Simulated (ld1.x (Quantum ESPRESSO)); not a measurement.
# A TM potential for bromine, from input to tests

Aim: build the potential from the settings below, then test how well it stands in for the atom: other configurations, scattering, ghost states and the plane-wave cutoff that it needs.

Program: ld1.x (Quantum ESPRESSO) 7.5. Reference atom: PBE, scalar-relativistic, spherical and spin-unpolarised. All values are calculated.

### Step 1. The atom and the settings

The settings as typed:

```json
{
  "element": "bromine (Br, Z = 35)",
  "type": "norm-conserving Troullier–Martins (Kleinman–Bylander form)",
  "frozen core": "[Ar] 3d10",
  "valence charge": "7",
  "reference configuration": "4s2 4p5",
  "partial waves": "4s (bound): rc 1.25 bohr; 4d channel at -0.2 Ry: rc 1.60 bohr; 4p (bound): rc 1.60 bohr",
  "local potential": "the p channel",
  "core correction": "Bessel-smoothed model core, default radius (core density twice the valence density)"
}
```

An earlier all-electron run gives the scale for the radii.

All-electron outer shells of the reference configuration (PBE, scalar-relativistic, ld1.x):

```
shell  level (eV)  outermost node (bohr)  outermost maximum (bohr)
   3p     -173.49                   0.21                      0.48
   3d      -66.72                      –                      0.43
   4s      -20.13                   0.67                      1.41
   4p       -7.86                   0.70                      1.66
```

### Step 2. The generation run

File Br.in:

```
 &input
   title='Br', zed=35., rel=1, dft='PBE', iswitch=3,
   config='[Ar] 3d10 4s2 4p5 4d-2',
   nld=3, rlderiv=1.75, eminld=-3.0, emaxld=5.0, deld=0.02
 /
 &inputp
   pseudotype=2, tm=.true., lloc=1,
   nlcc=.true., new_core_ps=.true.,
   file_pseudopw='Br.UPF', file_wfcaegen='ae.wfc', file_wfcncgen='nc.wfc', file_beta='beta', file_chi='chi'
 /
3
4S  1  0   2.00   0.00  1.25  1.25  0.0
4D  3  2  -2.00  -0.20  1.60  1.60  0.0
4P  2  1   5.00   0.00  1.60  1.60  0.0
 &test
   configts(1)='4s2 4p5'
 /
```

Run with:

```bash
$ ld1.x < Br.in > Br.out
```

Output in Br.out (without the banner and most projector matrices):

```text
     Program LD1 v.7.5
     --------------------------- All-electron run ----------------------------

     Br
     scalar relativistic calculation

     atomic number is 35.00
     dft =PBE   lsd =0 sic =0 latt =0  beta=0.20 tr2=1.0E-14
     Exchange-correlation= PBE
                           (   1   4   3   4   0   0   0)
     mesh =1213 r(mesh) =  98.95369 a.u. xmin = -7.00 dx = 0.01250
     1 Ry =  13.60569312 eV, c = 137.03599908

     n l     nl                  e(Ry)          e(Ha)          e(eV)
     1 0     1S 1( 2.00)      -978.8645      -489.4322    -13318.1300
     2 0     2S 1( 2.00)      -127.3806       -63.6903     -1733.1013
     2 1     2P 1( 6.00)      -112.3470       -56.1735     -1528.5587
     3 0     3S 1( 2.00)       -17.4982        -8.7491      -238.0753
     3 1     3P 1( 6.00)       -12.7514        -6.3757      -173.4923
     3 2     3D 1(10.00)        -4.9037        -2.4519       -66.7184
     4 0     4S 1( 2.00)        -1.4798        -0.7399       -20.1342
     4 1     4P 1( 5.00)        -0.5777        -0.2888        -7.8596

     final scf error:  9.2E-15 reached in  38 iterations

     Etot =   -5212.829535 Ry,   -2606.414768 Ha,  -70924.158959 eV

     Ekin =    5325.613312 Ry,    2662.806656 Ha,   72458.660419 eV
     Encl =  -12569.667307 Ry,   -6284.833654 Ha, -171019.036043 eV
     Eh   =    2215.406330 Ry,    1107.703165 Ha,   30142.138670 eV
     Exc  =    -184.181870 Ry,     -92.090935 Ha,   -2505.922004 eV

     normalization and overlap integrals

     s(1S/1S) =  1.000000  <r> =   0.0427  <r2> =    0.0025  r(max) =   0.0279
     s(2S/2S) =  1.000000  <r> =   0.1895  <r2> =    0.0424  r(max) =   0.1584
     s(2P/2P) =  1.000000  <r> =   0.1654  <r2> =    0.0335  r(max) =   0.1280
     s(3S/3S) =  1.000000  <r> =   0.5514  <r2> =    0.3498  r(max) =   0.4817
     s(3P/3P) =  1.000000  <r> =   0.5641  <r2> =    0.3728  r(max) =   0.4817
     s(3D/3D) =  1.000000  <r> =   0.5904  <r2> =    0.4326  r(max) =   0.4305
     s(4S/4S) =  1.000000  <r> =   1.6749  <r2> =    3.2214  r(max) =   1.4115
     s(4P/4P) =  1.000000  <r> =   2.1055  <r2> =    5.2358  r(max) =   1.6606

     ------------------------ End of All-electron run ------------------------

     --------------------- Generating NC pseudopotential ---------------------

      Generating local pot.: lloc=1, matching radius rcloc =   1.6000

      Computing core charge for nlcc:

       r > 1.06 : true rho core
      Core charge pseudized with two Bessel functions
      Integrated core pseudo-charge :  12.04

      Wfc   4S  rcut= 1.246  Using Troullier-Martins method

      Wfc   4D  rcut= 1.599  Using Troullier-Martins method

     ------------------- End of pseudopotential generation -------------------

     [... the all-electron block is printed once more ...]


     Computing logarithmic derivative in   1.75667
     Computing logarithmic derivative in   1.75667
     Computing the partial wave expansion
     R is outside the sphere for l=    0 j= 0.00
       no projector for channel:   1
     R is outside the sphere for l=    2 j= 0.00

     ---------------------- Testing the pseudopotential ----------------------

     Br
     scalar relativistic calculation

     atomic number is 35.00   valence charge is  7.00
     dft =PBE   lsd =0 sic =0 latt =0  beta=0.20 tr2=1.0E-14
     mesh =1213 r(mesh) =  98.95369 xmin = -7.00 dx = 0.01250

     n l     nl             e AE (Ry)        e PS (Ry)    De AE-PS (Ry)
     1 0     4S   1( 2.00)       -1.47984       -1.47984        0.00001
     2 1     4P   1( 5.00)       -0.57767       -0.57767        0.00000

     eps = 1.2E-15  iter = 13

     Etot =   -5212.829535 Ry,   -2606.414768 Ha,  -70924.158959 eV
     Etotps =   -56.217489 Ry,     -28.108745 Ha,    -764.877904 eV

     Ekin =       8.481478 Ry,       4.240739 Ha,     115.396388 eV
     Encl =     -51.901729 Ry,     -25.950865 Ha,    -706.158998 eV
     Ehrt =      22.375091 Ry,      11.187545 Ha,     304.428620 eV
     Ecxc =     -35.268969 Ry,     -17.634485 Ha,    -479.858775 eV
     (Ecc =     -29.218924 Ry,     -14.609462 Ha,    -397.543715 eV)
     Epseu=       0.096641 Ry,       0.048320 Ha,       1.314863 eV

     ---------------------- End of pseudopotential test ----------------------
```

Wall time 1.4 s (1 thread of Neoverse-V1, shared host). This counts the later configuration tests of the new file too.

Partial waves on a coarse radial grid (AE all-electron, PS pseudo):

```tsv
r (bohr)	4s AE	4s PS	4p AE	4p PS
0.080	0.1498	0.0291	0.1984	0.0031
0.160	0.2244	0.0590	0.1134	0.0125
0.240	-0.0643	0.0903	-0.1102	0.0283
0.320	-0.3240	0.1240	-0.2767	0.0504
0.400	-0.4262	0.1610	-0.3371	0.0789
0.480	-0.3844	0.2025	-0.3077	0.1140
0.560	-0.2507	0.2498	-0.2201	0.1555
0.640	-0.0728	0.3044	-0.1018	0.2033
0.720	0.1154	0.3678	0.0274	0.2568
0.800	0.2932	0.4406	0.1548	0.3151
0.880	0.4496	0.5216	0.2732	0.3768
0.960	0.5797	0.6069	0.3785	0.4400
1.040	0.6828	0.6896	0.4693	0.5022
1.120	0.7604	0.7611	0.5454	0.5609
1.200	0.8151	0.8151	0.6075	0.6136
1.280	0.8497	0.8497	0.6564	0.6584
1.360	0.8672	0.8672	0.6936	0.6940
1.440	0.8704	0.8704	0.7201	0.7202
1.520	0.8620	0.8620	0.7374	0.7374
1.600	0.8443	0.8443	0.7465	0.7465
1.680	0.8195	0.8195	0.7488	0.7488
1.760	0.7893	0.7893	0.7452	0.7452
1.840	0.7554	0.7554	0.7369	0.7369
1.920	0.7189	0.7189	0.7246	0.7246
2.000	0.6809	0.6809	0.7092	0.7092
2.080	0.6423	0.6423	0.6913	0.6913
```

### Step 3. Testing the new file in other configurations

File Br.test.in:

```
 &input
   title='Br', zed=35., rel=1, dft='PBE', iswitch=2,
   config='[Ar] 3d10 4s2 4p5 4d-2'
 /
 &test
   file_pseudo='Br.UPF', nconf=8,
   configts(1)='4s2 4p5',
   configts(2)='4s2 4p4',
   configts(3)='4s2 4p3',
   configts(4)='4s2 4p2',
   configts(5)='4s2 4p4.5',
   configts(6)='4s1 4p6',
   configts(7)='4s1 4p5',
   configts(8)='4s2 4p1'
 /
```

Run with:

```bash
$ ld1.x < Br.test.in > Br.test.out
```

Br.test.out, the pseudopotential blocks:

```text
     ---------------------- Testing the pseudopotential ----------------------

     Br
     scalar relativistic calculation

     atomic number is 35.00   valence charge is  7.00
     dft =PBE   lsd =0 sic =0 latt =0  beta=0.20 tr2=1.0E-14
     mesh =1213 r(mesh) =  98.95369 xmin = -7.00 dx = 0.01250

     n l     nl             e AE (Ry)        e PS (Ry)    De AE-PS (Ry)
     1 0     4S   1( 2.00)       -1.47984       -1.47984        0.00001
     2 1     4P   1( 5.00)       -0.57767       -0.57767        0.00000

     eps = 1.1E-15  iter = 13

     Etot =   -5212.829535 Ry,   -2606.414768 Ha,  -70924.158959 eV
     Etotps =   -56.217489 Ry,     -28.108745 Ha,    -764.877905 eV

     Ekin =       8.481478 Ry,       4.240739 Ha,     115.396386 eV
     Encl =     -51.901729 Ry,     -25.950865 Ha,    -706.158998 eV
     Ehrt =      22.375091 Ry,      11.187545 Ha,     304.428620 eV
     Ecxc =     -35.268969 Ry,     -17.634485 Ha,    -479.858775 eV
     (Ecc =     -29.218924 Ry,     -14.609462 Ha,    -397.543715 eV)
     Epseu=       0.096641 Ry,       0.048320 Ha,       1.314862 eV

     ---------------------- End of pseudopotential test ----------------------

     ---------------------- Testing the pseudopotential ----------------------

     Br
     [...]
     n l     nl             e AE (Ry)        e PS (Ry)    De AE-PS (Ry)
     1 0     4S   1( 2.00)       -2.23398       -2.23403        0.00005
     2 1     4P   1( 4.00)       -1.28406       -1.28406       -0.00000

     eps = 2.8E-15  iter =  9

     Etot =   -5211.906836 Ry,   -2605.953418 Ha,  -70911.604995 eV
     Etotps =   -55.294646 Ry,     -27.647323 Ha,    -752.321979 eV
     dEtot_ae =       0.922699 Ry
     dEtot_ps =       0.922844 Ry,   Delta E=      -0.000144 Ry

     [...]
     ---------------------- End of pseudopotential test ----------------------

     ---------------------- Testing the pseudopotential ----------------------

     Br
     [...]
     n l     nl             e AE (Ry)        e PS (Ry)    De AE-PS (Ry)
     1 0     4S   1( 2.00)       -3.07502       -3.07574        0.00071
     2 1     4P   1( 3.00)       -2.07453       -2.07502        0.00050

     eps = 8.1E-15  iter =  8

     Etot =   -5210.233974 Ry,   -2605.116987 Ha,  -70888.844544 eV
     Etotps =   -53.621323 Ry,     -26.810662 Ha,    -729.555272 eV
     dEtot_ae =       2.595562 Ry
     dEtot_ps =       2.596166 Ry,   Delta E=      -0.000604 Ry

     [...]
     ---------------------- End of pseudopotential test ----------------------

     ---------------------- Testing the pseudopotential ----------------------

     Br
     [...]
     n l     nl             e AE (Ry)        e PS (Ry)    De AE-PS (Ry)
     1 0     4S   1( 2.00)       -3.98388       -3.98658        0.00270
     2 1     4P   1( 2.00)       -2.93163       -2.93391        0.00228

     eps = 2.9E-15  iter =  7

     Etot =   -5207.736308 Ry,   -2603.868154 Ha,  -70854.862071 eV
     Etotps =   -51.122004 Ry,     -25.561002 Ha,    -695.550302 eV
     dEtot_ae =       5.093227 Ry
     dEtot_ps =       5.095485 Ry,   Delta E=      -0.002258 Ry

     [...]
     ---------------------- End of pseudopotential test ----------------------

     ---------------------- Testing the pseudopotential ----------------------

     Br
     [...]
     n l     nl             e AE (Ry)        e PS (Ry)    De AE-PS (Ry)
     1 0     4S   1( 2.00)       -1.84438       -1.84437       -0.00002
     2 1     4P   1( 4.50)       -0.91887       -0.91884       -0.00003

     eps = 8.0E-15  iter = 10

     Etot =   -5212.456550 Ry,   -2606.228275 Ha,  -70919.084238 eV
     Etotps =   -55.844444 Ry,     -27.922222 Ha,    -759.802368 eV
     dEtot_ae =       0.372985 Ry
     dEtot_ps =       0.373045 Ry,   Delta E=      -0.000060 Ry

     [...]
     ---------------------- End of pseudopotential test ----------------------

     ---------------------- Testing the pseudopotential ----------------------

     Br
     [...]
     n l     nl             e AE (Ry)        e PS (Ry)    De AE-PS (Ry)
     1 0     4S   1( 1.00)       -1.53798       -1.53888        0.00091
     2 1     4P   1( 6.00)       -0.62168       -0.62165       -0.00003

     eps = 8.8E-15  iter =  9

     Etot =   -5211.920279 Ry,   -2605.960139 Ha,  -70911.787892 eV
     Etotps =   -55.307692 Ry,     -27.653846 Ha,    -752.499489 eV
     dEtot_ae =       0.909257 Ry
     dEtot_ps =       0.909797 Ry,   Delta E=      -0.000540 Ry

     [...]
     ---------------------- End of pseudopotential test ----------------------

     ---------------------- Testing the pseudopotential ----------------------

     Br
     [...]
     n l     nl             e AE (Ry)        e PS (Ry)    De AE-PS (Ry)
     1 0     4S   1( 1.00)       -2.29409       -2.29513        0.00104
     2 1     4P   1( 5.00)       -1.33246       -1.33254        0.00008

     eps = 5.6E-15  iter = 13

     Etot =   -5210.951055 Ry,   -2605.475528 Ha,  -70898.600937 eV
     Etotps =   -54.338304 Ry,     -27.169152 Ha,    -739.310296 eV
     dEtot_ae =       1.878480 Ry
     dEtot_ps =       1.879185 Ry,   Delta E=      -0.000705 Ry

     [...]
     ---------------------- End of pseudopotential test ----------------------

     ---------------------- Testing the pseudopotential ----------------------

     Br
     [...]
     n l     nl             e AE (Ry)        e PS (Ry)    De AE-PS (Ry)
     1 0     4S   1( 2.00)       -4.94764       -4.95469        0.00706  !
     2 1     4P   1( 1.00)       -3.84312       -3.84973        0.00661  !

     eps = 6.8E-16  iter =  9

     Etot =   -5204.353576 Ry,   -2602.176788 Ha,  -70808.837653 eV
     Etotps =   -47.734551 Ry,     -23.867276 Ha,    -649.461653 eV
     dEtot_ae =       8.475960 Ry
     dEtot_ps =       8.482938 Ry,   Delta E=      -0.006978 Ry

     [...]
     ---------------------- End of pseudopotential test ----------------------
```

The tests as a table, with energies relative to 4s2 4p5.

```csv
valence configuration,charge,ΔE all-electron (eV),error AE − PS (meV)
4s2 4p4,+1,12.554,-2.0
4s2 4p3,+2,35.314,-8.2
4s2 4p2,+3,69.297,-31
4s2 4p4.5,+0.5,5.075,-0.8
4s1 4p6,0,12.371,-7.3
4s1 4p5,+1,25.558,-9.6
4s2 4p1,+4,115.321,-95
```

### Step 4. Does it scatter like the atom?

Taken from the files of the generation run. The phase is arctan(r·u′/u) with u = r·R, unwrapped, with energies in Ry. A pole is an energy at which the radial function vanishes at the test radius. The pseudo phase is shifted by a multiple of π to meet the all-electron one at the reference energy. Levels narrower than the energy grid can be missing from the poles. The last column is the largest difference on the grid between −1 and +1 Ry.

```tsv
channel	radius (bohr)	reference (Ry)	poles AE	poles PS	window around the reference with phases within 0.05 rad (Ry)	largest difference near zero (rad)
s	1.76	-1.48	1.90	2.00	the whole range	0.004
p	1.76	-0.58	3.81	3.60	the whole range	0.004
d	1.76	-0.20	none	none	the whole range	0.001
```

Phases (rad) along the scan:

```tsv
E (Ry)	p AE	p PS	s AE	s PS
-3.00	1.101	1.098	0.790	0.793
-2.52	1.023	1.020	0.483	0.485
-2.04	0.906	0.903	-0.048	-0.047
-1.56	0.716	0.713	-0.638	-0.638
-1.08	0.387	0.386	-1.016	-1.016
-0.60	-0.126	-0.126	-1.224	-1.222
-0.12	-0.649	-0.650	-1.347	-1.345
0.36	-0.991	-0.994	-1.428	-1.425
0.84	-1.190	-1.195	-1.485	-1.481
1.32	-1.313	-1.318	-1.529	-1.524
1.80	-1.395	-1.402	-1.564	-1.558
2.28	-1.454	-1.462	-1.594	-1.587
2.76	-1.499	-1.508	-1.621	-1.612
3.24	-1.535	-1.546	-1.645	-1.634
3.72	-1.566	-1.579	-1.668	-1.655
4.20	-1.592	-1.608	-1.691	-1.675
4.68	-1.617	-1.635	-1.715	-1.695
```

### Step 5. Cutoff and ghost test in a Bessel basis

A separate test, outside the generator: the pseudo-atom's Hamiltonian at the reference potential is diagonalised in spherical Bessel functions j_l(qr) that vanish at 20 bohr, with q² up to the cutoff.

All-electron valence levels (Ry): 4s -1.4798, 4p -0.5777. The lowest levels of each channel (Ry) by cutoff; the last column sums, over occupied levels, occupation times the distance from the level at 400 Ry. A positive value at high cutoff is not a bound level.

```tsv
cutoff (Ry)	s #1	d #1	p #1	f #1	Σ f·Δε (mRy)
8	-1.2656	0.0704	-0.5596	0.1178	518.7
18	-1.4546	0.0704	-0.5692	0.1178	93.1
35	-1.4646	-2.0631	-0.5773	0.1178	32.3
50	-1.4769	-12.5076	-0.5775	0.1178	6.8
80	-1.4783	-14.2985	-0.5777	0.1178	3.1
100	-1.4794	-14.2993	-0.5777	0.1178	0.9
120	-1.4796	-14.3096	-0.5777	0.1178	0.4
400	-1.4798	-14.3316	-0.5777	0.1178	0.0
```

The sum stays within 10 mRy from 50 Ry and within 1 mRy from 100 Ry. The sum leaves out empty levels, which can need more. Ghost test: ghost state, bound below the all-electron valence or empty levels of the same l: d at -195.0 eV.

### Step 6. What came out

| quantity | value |
| --- | --- |
| cutoffs for 10 and 1 mRy, occupied levels | 50 Ry and 100 Ry |
| bound ghosts | d at -194.99 eV |
| largest test error (AE − PS) | -95 meV, for 4s2 4p1 |
| largest phase difference near zero energy, channels read | 0.004 rad |

**Reading.** A bound ghost (d) makes it unfit for use: electrons can fall into a state that the atom doesn't have. The worst unpolarised test, 4s2 4p1, is off by 95 meV on 115.3 eV; by total energies transferability rates as fair. That test lies far up in energy; among those under 40 eV, nearer to bonding, the largest error is 9.6 meV. It counts as of middling hardness, with 50 Ry needed at the looser tolerance. The slowest occupied level is 4s: taken alone it needs 90 Ry to come within 1 mRy, against 30 Ry for 4p. Near zero energy the phases of the channels with partial waves agree within 0.004 rad. These are tests on the free atom; a crystal test is still owed.
